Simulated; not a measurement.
# A two-dimensional sheet of TiTe₂ of the 1H type: a line through a two-coordinate scan

One line of a two-coordinate grid on a two-dimensional sheet of TiTe₂ of the 1H type (3 atoms in the cell): thickness: height of Te2 above Te3, all heights scaled alike is varied, at lattice constant a of the sheet (both vectors scaled alike) = 3.490 Å.

Method: DFT PBE+D3(BJ), scalar-relativistic, plane waves, PAW.

### Step 1. The system as given

It takes space group P-6m2 (No. 187, hexagonal). Conventional cell: a = 3.490 Å, b = 3.490 Å, c = 32.000 Å, α = 90.00°, β = 90.00°, γ = 120.00°. Ti (site symmetry -6m2) is surrounded by 6 Te at 2.62 Å. Te (site symmetry 3m) is surrounded by 3 Ti at 2.62 Å.

Structure file:

```cif
data_structure
_symmetry_space_group_name_H-M 'P-6m2'
_symmetry_Int_Tables_number 187
_cell_length_a 3.4900
_cell_length_b 3.4900
_cell_length_c 32.0000
_cell_angle_alpha 90.000
_cell_angle_beta 90.000
_cell_angle_gamma 120.000
_cell_volume 337.54
loop_
_atom_site_label
_atom_site_type_symbol
_atom_site_symmetry_multiplicity
_atom_site_Wyckoff_symbol
_atom_site_fract_x
_atom_site_fract_y
_atom_site_fract_z
_atom_site_occupancy
Ti1 Ti 1 b 0.00000 0.00000 0.50000 1
Te1 Te 2 h 0.33333 0.66667 0.55211 1
```


### Step 2. What is varied

Atoms count from 1 in the order of the input.

The lattice constant and the thickness of a sheet are varied, nothing relaxed.

- lattice constant a of the sheet (both vectors scaled alike): 7 values from 3.392 to 3.982 Å
- thickness: height of Te2 above Te3, all heights scaled alike: 7 values from 3.211 to 3.957 Å

Nothing else is relaxed. Points are written as (first, second).

### Step 3. The run at (3.490 Å, 3.335 Å)

The sheet is isolated along c: the input cuts the Coulomb interaction between periodic copies.

input.yaml

```yaml
crystal:
  lattice:
    - [3.49, 0.0, 0.0]
    - [-1.745, 3.0224286592, 0.0]
    - [0.0, 0.0, 32.0]
  atoms:
    - { symbol: Ti, position: [0.0, 0.0, 0.5] }
    - { symbol: Te, position: [0.3333333333, 0.6666666667, 0.552109375] }
    - { symbol: Te, position: [0.3333333333, 0.6666666667, 0.447890625] }
  periodic: [true, true, false]
basis:
  ecutwfc: 420
kpoints:
  mp_grid: { grid: [12, 12, 1] }
hamiltonian:
  xc: pbe
  dispersion: d3bj
scf:
  occupations: { method: gaussian, width: 0.01 }
output:
  forces: true
  stress: true
  eigenvalues: true
```

Started as:

```sh
$ dft run input.yaml --threads 1 --pin off --max-ram 3072MiB --backend cpu --events-out ev --progress --plain --runs-dir out
```

Log, shortened:

```text
Warning: RAYON_NUM_THREADS=1 ignored (pool sized by the plan → 1); use --threads N
[...]
Pseudopotentials: kind: paw
Pseudopotential: Ti, paw, valence charge 12, recommended cutoff 420 eV (normal), Ti.paw
Pseudopotential: Te, paw, valence charge 16, recommended cutoff 420 eV (normal), Te.paw
Functional definition: PBE
[...]
Crystal: 3 atoms, lattice volume = 337.545 Å³
Basis set: ecut = 420 eV, 6593 PW (Γ), exchange–correlation on 48×48×432 points (8 copies of the dense FFT grid, shifted against one another)
Bands: 27, of which v1, the nominal top of the filled ones, is band 22 counted from 1 (21 counted from 0)
Symmetry: 12 space group operations
Space group: P-6m2 (ITA 187), of the structure as read, at distance tolerance 7.0e-5 Å
k-points: 19 of 144 (time reversal used)
[...]
SCF iter   1: F=—  HF=-16461.792243 eV  |F-HF|=—  |Δ(HF+E_count)|=         —  Δρ=3.61e-3  dr2=1.34e-1  ethr=1.77e-3  ⟨swp⟩=16.9  Hψ=3888  notcnv=0
[...]
SCF iter   8: F=-16461.780177 eV  HF=-16461.780177 eV  |F-HF|=1.16e-7  |Δ(HF+E_count)|=   6.22e-7  Δρ=2.21e-6  dr2=1.80e-8  ethr=2.27e-10  ⟨swp⟩=15.9  Hψ=3042  notcnv=0
[...]
SCF converged after 8 iterations
Free energy (F): -16461.780177 eV
[...]
E sigma→0 (E₀):  -16461.780088 eV
Entropy (-TS):   -0.000178 eV (-0.059 meV/atom)
Fermi energy:    -5.227944 eV
[...]
--- Forces (eV/Å), atoms counted from 1 ---
  atom   1  Ti     0.00000000     0.00000000     0.00000000
  atom   2  Te    -0.00000000    -0.00000000     2.62496986
  atom   3  Te     0.00000000    -0.00000000    -2.62496986
[...]
--- 2D stress c σ (N/m, compression-positive) ---
        9.303682       0.000000       0.000000
        0.000000       9.303682       0.000000
        0.000000       0.000000       0.000000
  P = ½ c Tr σ = 9.3037 N/m
--- Band table (eV; the first three rows and the last of 19) ---
[...]
  ° read free of the cell's end (the report's vacuum.weakly_bound_levels)
```

Run time: 8.6 s. Hardware: 1 thread of AMD EPYC 9R14 (Zen 4), shared host; peak memory 0.58 GiB.

This gives work function 5.23 eV.

### Step 4. Grid point (3.490 Å, 3.460 Å)

Changes to input.yaml since step 3:

```diff
@@ -7,4 +7,4 @@
     - { symbol: Ti, position: [0.0, 0.0, 0.5] }
-    - { symbol: Te, position: [0.3333333333, 0.6666666667, 0.552109375] }
-    - { symbol: Te, position: [0.3333333333, 0.6666666667, 0.447890625] }
+    - { symbol: Te, position: [0.3333333333, 0.6666666667, 0.5540625] }
+    - { symbol: Te, position: [0.3333333333, 0.6666666667, 0.4459375] }
   periodic: [true, true, false]
```

Started as:

```sh
$ dft run input.yaml --threads 1 --pin off --max-ram 3072MiB --backend cpu --events-out ev --progress --plain --runs-dir out
```

Log, shortened:

```text
Warning: RAYON_NUM_THREADS=1 ignored (pool sized by the plan → 1); use --threads N
[...]
[... 4 set-up lines as earlier in the session ...]
[...]
Crystal: 3 atoms, lattice volume = 337.545 Å³
Basis set: ecut = 420 eV, 6593 PW (Γ), exchange–correlation on 48×48×432 points (8 copies of the dense FFT grid, shifted against one another)
Bands: 27, of which v1, the nominal top of the filled ones, is band 22 counted from 1 (21 counted from 0)
[... 2 set-up lines as earlier in the session ...]
k-points: 19 of 144 (time reversal used)
[...]
SCF iter   1: F=—  HF=-16462.058432 eV  |F-HF|=—  |Δ(HF+E_count)|=         —  Δρ=3.18e-3  dr2=1.29e-1  ethr=1.77e-3  ⟨swp⟩=15.7  Hψ=3750  notcnv=0
[...]
SCF iter   8: F=-16462.047563 eV  HF=-16462.047563 eV  |F-HF|=4.91e-7  |Δ(HF+E_count)|=   1.61e-6  Δρ=5.56e-6  dr2=8.90e-8  ethr=2.27e-10  ⟨swp⟩=13.6  Hψ=3392  notcnv=0
[...]
SCF converged after 8 iterations
Free energy (F): -16462.047563 eV
[...]
E sigma→0 (E₀):  -16462.047268 eV
Entropy (-TS):   -0.000590 eV (-0.197 meV/atom)
Fermi energy:    -5.058648 eV
[...]
--- Forces (eV/Å), atoms counted from 1 ---
  atom   1  Ti     0.00000000     0.00000000     0.00000000
  atom   2  Te    -0.00000000    -0.00000000     1.69139618
  atom   3  Te     0.00000000    -0.00000000    -1.69139618
[...]
--- 2D stress c σ (N/m, compression-positive) ---
        7.226960       0.000000       0.000000
        0.000000       7.226960       0.000000
        0.000000       0.000000       0.000000
  P = ½ c Tr σ = 7.2270 N/m
--- Band table (eV; the first three rows and the last of 19) ---
[...]
  ° read free of the cell's end (the report's vacuum.weakly_bound_levels)
```

Run time: 8.8 s. Hardware: 1 thread of AMD EPYC 9R14 (Zen 4), shared host; peak memory 0.57 GiB.

From the log: work function 5.06 eV.

### Step 5. The run at (3.490 Å, 3.584 Å)

Changes to input.yaml since step 4:

```diff
@@ -7,4 +7,4 @@
     - { symbol: Ti, position: [0.0, 0.0, 0.5] }
-    - { symbol: Te, position: [0.3333333333, 0.6666666667, 0.5540625] }
-    - { symbol: Te, position: [0.3333333333, 0.6666666667, 0.4459375] }
+    - { symbol: Te, position: [0.3333333333, 0.6666666667, 0.556] }
+    - { symbol: Te, position: [0.3333333333, 0.6666666667, 0.444] }
   periodic: [true, true, false]
```

Started as:

```sh
$ dft run input.yaml --threads 1 --pin off --max-ram 3072MiB --backend cpu --events-out ev --progress --plain --runs-dir out
```

Log, shortened:

```text
Warning: RAYON_NUM_THREADS=1 ignored (pool sized by the plan → 1); use --threads N
[...]
[... 4 set-up lines as earlier in the session ...]
[...]
Crystal: 3 atoms, lattice volume = 337.545 Å³
Basis set: ecut = 420 eV, 6593 PW (Γ), exchange–correlation on 48×48×432 points (8 copies of the dense FFT grid, shifted against one another)
Bands: 27, of which v1, the nominal top of the filled ones, is band 22 counted from 1 (21 counted from 0)
[... 2 set-up lines as earlier in the session ...]
k-points: 19 of 144 (time reversal used)
[...]
SCF iter   1: F=—  HF=-16462.218331 eV  |F-HF|=—  |Δ(HF+E_count)|=         —  Δρ=2.97e-3  dr2=1.33e-1  ethr=1.77e-3  ⟨swp⟩=15.5  Hψ=3651  notcnv=0
[...]
SCF iter   8: F=-16462.207842 eV  HF=-16462.207842 eV  |F-HF|=5.39e-8  |Δ(HF+E_count)|=   9.99e-8  Δρ=1.22e-6  dr2=2.60e-9  ethr=2.27e-10  ⟨swp⟩=5.7  Hψ=1762  notcnv=0
[...]
SCF converged after 8 iterations
Free energy (F): -16462.207842 eV
[...]
E sigma→0 (E₀):  -16462.207768 eV
Entropy (-TS):   -0.000147 eV (-0.049 meV/atom)
Fermi energy:    -4.976059 eV
[...]
--- Forces (eV/Å), atoms counted from 1 ---
  atom   1  Ti     0.00000000     0.00000000     0.00000000
  atom   2  Te    -0.00000000    -0.00000000     0.88580590
  atom   3  Te     0.00000000    -0.00000000    -0.88580590
[...]
--- 2D stress c σ (N/m, compression-positive) ---
        5.404258       0.000000       0.000000
        0.000000       5.404258       0.000000
        0.000000       0.000000       0.000000
  P = ½ c Tr σ = 5.4043 N/m
--- Band table (eV; the first three rows and the last of 19) ---
[...]
  ° read free of the cell's end (the report's vacuum.weakly_bound_levels)
```

Run time: 9 s. Hardware: 1 thread of AMD EPYC 9R14 (Zen 4), shared host; peak memory 0.57 GiB.

This gives work function 4.98 eV.

### Step 6. Point (3.490 Å, 3.708 Å)

Changes to input.yaml since step 5:

```diff
@@ -7,4 +7,4 @@
     - { symbol: Ti, position: [0.0, 0.0, 0.5] }
-    - { symbol: Te, position: [0.3333333333, 0.6666666667, 0.556] }
-    - { symbol: Te, position: [0.3333333333, 0.6666666667, 0.444] }
+    - { symbol: Te, position: [0.3333333333, 0.6666666667, 0.5579375] }
+    - { symbol: Te, position: [0.3333333333, 0.6666666667, 0.4420625] }
   periodic: [true, true, false]
```

Started as:

```sh
$ dft run input.yaml --threads 1 --pin off --max-ram 3072MiB --backend cpu --events-out ev --progress --plain --runs-dir out
```

Log, shortened:

```text
Warning: RAYON_NUM_THREADS=1 ignored (pool sized by the plan → 1); use --threads N
[...]
[... 4 set-up lines as earlier in the session ...]
[...]
Crystal: 3 atoms, lattice volume = 337.545 Å³
Basis set: ecut = 420 eV, 6593 PW (Γ), exchange–correlation on 48×48×432 points (8 copies of the dense FFT grid, shifted against one another)
Bands: 27, of which v1, the nominal top of the filled ones, is band 22 counted from 1 (21 counted from 0)
[... 2 set-up lines as earlier in the session ...]
k-points: 19 of 144 (time reversal used)
[...]
SCF iter   1: F=—  HF=-16462.283001 eV  |F-HF|=—  |Δ(HF+E_count)|=         —  Δρ=3.29e-3  dr2=1.53e-1  ethr=1.77e-3  ⟨swp⟩=14.8  Hψ=3563  notcnv=0
[...]
SCF iter   8: F=-16462.272523 eV  HF=-16462.272522 eV  |F-HF|=1.22e-7  |Δ(HF+E_count)|=   3.51e-7  Δρ=1.86e-6  dr2=8.20e-9  ethr=2.27e-10  ⟨swp⟩=5.7  Hψ=1749  notcnv=0
[...]
SCF converged after 8 iterations
Free energy (F): -16462.272523 eV
[...]
E sigma→0 (E₀):  -16462.272440 eV
Entropy (-TS):   -0.000166 eV (-0.055 meV/atom)
Fermi energy:    -4.829466 eV
[...]
--- Forces (eV/Å), atoms counted from 1 ---
  atom   1  Ti     0.00000000     0.00000000     0.00000000
  atom   2  Te    -0.00000000    -0.00000000     0.16954777
  atom   3  Te    -0.00000000    -0.00000000    -0.16954777
[...]
--- 2D stress c σ (N/m, compression-positive) ---
        3.974153       0.000000       0.000000
        0.000000       3.974153       0.000000
        0.000000       0.000000       0.000000
  P = ½ c Tr σ = 3.9742 N/m
--- Band table (eV; the first three rows and the last of 19) ---
[...]
```

Wall time 9 s (1 thread of AMD EPYC 9R14 (Zen 4), shared host); peak memory 0.58 GiB.

Read from this run: work function 4.83 eV.

### Step 7. Point (3.490 Å, 3.957 Å)

Changes to input.yaml since step 6:

```diff
@@ -7,4 +7,4 @@
     - { symbol: Ti, position: [0.0, 0.0, 0.5] }
-    - { symbol: Te, position: [0.3333333333, 0.6666666667, 0.5579375] }
-    - { symbol: Te, position: [0.3333333333, 0.6666666667, 0.4420625] }
+    - { symbol: Te, position: [0.3333333333, 0.6666666667, 0.561828125] }
+    - { symbol: Te, position: [0.3333333333, 0.6666666667, 0.438171875] }
   periodic: [true, true, false]
```

Started as:

```sh
$ dft run input.yaml --threads 1 --pin off --max-ram 3072MiB --backend cpu --events-out ev --progress --plain --runs-dir out
```

Log, shortened:

```text
Warning: RAYON_NUM_THREADS=1 ignored (pool sized by the plan → 1); use --threads N
[...]
[... 4 set-up lines as earlier in the session ...]
[...]
Crystal: 3 atoms, lattice volume = 337.545 Å³
Basis set: ecut = 420 eV, 6593 PW (Γ), exchange–correlation on 48×48×432 points (8 copies of the dense FFT grid, shifted against one another)
Bands: 27, of which v1, the nominal top of the filled ones, is band 22 counted from 1 (21 counted from 0)
[... 2 set-up lines as earlier in the session ...]
k-points: 19 of 144 (time reversal used)
[...]
SCF iter   1: F=—  HF=-16462.179099 eV  |F-HF|=—  |Δ(HF+E_count)|=         —  Δρ=3.11e-3  dr2=1.28e-1  ethr=1.77e-3  ⟨swp⟩=14.3  Hψ=3521  notcnv=0
[...]
SCF iter   8: F=-16462.170011 eV  HF=-16462.170011 eV  |F-HF|=2.00e-8  |Δ(HF+E_count)|=   1.13e-7  Δρ=1.20e-6  dr2=4.66e-9  ethr=2.27e-10  ⟨swp⟩=5.1  Hψ=1666  notcnv=0
[...]
SCF converged after 8 iterations
Free energy (F): -16462.170011 eV
[...]
E sigma→0 (E₀):  -16462.169888 eV
Entropy (-TS):   -0.000247 eV (-0.082 meV/atom)
Fermi energy:    -4.557827 eV
[...]
--- Forces (eV/Å), atoms counted from 1 ---
  atom   1  Ti     0.00000000     0.00000000     0.00000000
  atom   2  Te     0.00000000    -0.00000000    -0.88239711
  atom   3  Te    -0.00000000    -0.00000000     0.88239711
[...]
--- 2D stress c σ (N/m, compression-positive) ---
        1.223016      -0.000000       0.000000
       -0.000000       1.223016       0.000000
        0.000000       0.000000       0.000000
  P = ½ c Tr σ = 1.2230 N/m
--- Band table (eV; the first three rows and the last of 19) ---
[...]
```

It took 8.5 s on 1 thread of AMD EPYC 9R14 (Zen 4), shared host; peak memory 0.57 GiB.

This gives work function 4.56 eV.

### Step 8. What came out

```
thickness: height of Te2 above Te3, all heights scaled alike (Å)  step  energy (meV/atom)  slope (meV/atom per Å)
                                                           3.211     –                294                   −1234
                                                           3.335     3                164                    −875
                                                           3.460     4                 75                    −564
                                                           3.584     5                 22                    −295
                                                           3.708     6                  0                     −56
                                                           3.832     –                  6                     151
                                                           3.957     7                 34                     294
```

Energies count from the lowest point of the line. Rows without a step come from runs not printed here or follow by symmetry. Slopes come from the forces and the stress, not from differences of energies.

In words: The lowest point of the line is at 3.708 Å. A fit to energies and slopes at the lowest point and its two neighbours puts the minimum at 3.7396 Å, with a curvature of about 1700 meV/atom per Å². The highest point, at 3.211 Å, lies 294 meV/atom above the lowest. This is one cut through a surface in two coordinates; the map's lowest point lies off it. The gap on the mesh closes on part of the grid. Spin-orbit coupling is left out, which matters for the bands of Te.
